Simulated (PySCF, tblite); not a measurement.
# C5H11AsO: geometry, infrared bands and NMR shifts

Wanted: the infrared bands and NMR shifts of C5H11AsO (`CCCC(=O)C[AsH2]`), by calculation.

Programs: tblite 0.8.0 and PySCF 2.14.0, with density-fitted response routines of our own. Each step states its level of theory. These are calculated values for one molecule in the gas phase, unless marked as measured. Atoms are numbered from 0 throughout.

### 1 The starting structure

18 atoms, charge 0, multiplicity 1; geometry from: force field or distance geometry start.

Bonds of the start (Å): C0–C1 1.53, C1–C2 1.51, C2–C3 1.47, C3–O4 1.25, C3–C5 1.50, C5–As6 1.92, C0–H7 1.09, C0–H8 1.10, C0–H9 1.12, C1–H10 1.12, C1–H11 1.11, C2–H12 1.12, C2–H13 1.11, C5–H14 1.13, C5–H15 1.11, As6–H16 1.50, As6–H17 1.52.

### 2 Relaxing the molecule with GFN2-xTB

The job: settings as JSON, then the geometry in Å.

```
{"job": {"kind": "relax", "xc": "GFN2-xTB", "basis": "xTB"}, "charge": 0, "multiplicity": 1}
C     -1.993100     1.065500    -0.088600
C     -1.905300    -0.441800    -0.315000
C     -0.542400    -0.849200    -0.815600
C      0.564800    -0.529100     0.095300
O      0.378700    -0.104600     1.253300
C      1.973000    -0.753100    -0.357200
As     2.783400     0.954200    -0.691800
H     -1.848900     1.355100     0.952000
H     -1.308600     1.531500    -0.811000
H     -3.043200     1.325300    -0.382000
H     -2.659400    -0.712700    -1.100100
H     -2.180600    -1.006100     0.595900
H     -0.567300    -1.969500    -0.874100
H     -0.321700    -0.414500    -1.816100
H      1.904400    -1.312300    -1.332500
H      2.542400    -1.389200     0.353600
H      1.927300     2.187000    -0.663700
H      4.287700     1.069800    -0.543700
```

On the command line:

```console
> OMP_NUM_THREADS=1 python probes_run.py task.json out
```

This one command runs all jobs of the session in turn.

**Question.** This job is followed by: GFN2-xTB harmonic vibrations, gas phase; GIAO PBE0/pcSseg-1 NMR shielding, non-relativistic, gas phase. What will the session give for the following? strongest single infrared mode (GFN2-xTB); zero-point energy (GFN2-xTB); ¹³C shifts against TMS (PBE0/pcSseg-1); ¹H shifts against TMS (PBE0/pcSseg-1, means over atoms taken as alike); ¹⁷O shifts against H2O (PBE0/pcSseg-1); ⁷⁵As shifts against AsH3 (PBE0/pcSseg-1); surface potential, least and greatest.

The runs gave:

| quantity | value |
| --- | --- |
| strongest single infrared mode (GFN2-xTB) | 1926 cm⁻¹, 709 km/mol |
| zero-point energy (GFN2-xTB) | 90.2 kcal/mol |
| ¹³C shifts against TMS (PBE0/pcSseg-1) | 215.0, 46.2, 36.4, 22.4, 19.2 ppm |
| ¹H shifts against TMS (PBE0/pcSseg-1, means over atoms taken as alike) | 3.21, 2.86, 2.57, 1.78, 1.00 ppm |
| ¹⁷O shifts against H2O (PBE0/pcSseg-1) | 650.1 ppm |
| ⁷⁵As shifts against AsH3 (PBE0/pcSseg-1) | 287 ppm |
| surface potential, least and greatest | -1.69 V and 1.08 V |

**Reading.** The optimisation took 133 steps and gained 2.916 eV; among the close pairs (by a distance rule), C5–As6 changed most, from 1.919 to 2.005 Å. No mode is imaginary among the 48: a minimum at this level. The strongest single mode, at 1926 cm⁻¹, moves mainly H17. Unscaled tight-binding wavenumbers are off by several per cent, some by more. Its intensities can rank the bands wrongly. C3 (ketone carbonyl carbon) lies farthest downfield among carbon, at 215.0 ppm; the double bond to the heteroatom, with no lone-pair donor beside it, deshields it most. At PBE0/pcSseg-1: The largest span, 1274 ppm, is at O4, where the paramagnetic term is -718 ppm. By nearest atom (PBE0/pcSseg-1), the HOMO sits on O4 61 %; C2, C5 about 10 % each and the LUMO on C3 35 %; O4 24 %. Spin-orbit coupling is left out, which matters for shieldings and couplings at and beside the heavy atoms.

Wall times with 18 atoms in the input: PBE0/pcSseg-1 NMR shielding in PySCF, 75 s, on one thread of Arm Neoverse N1. The hosts were shared with other jobs.
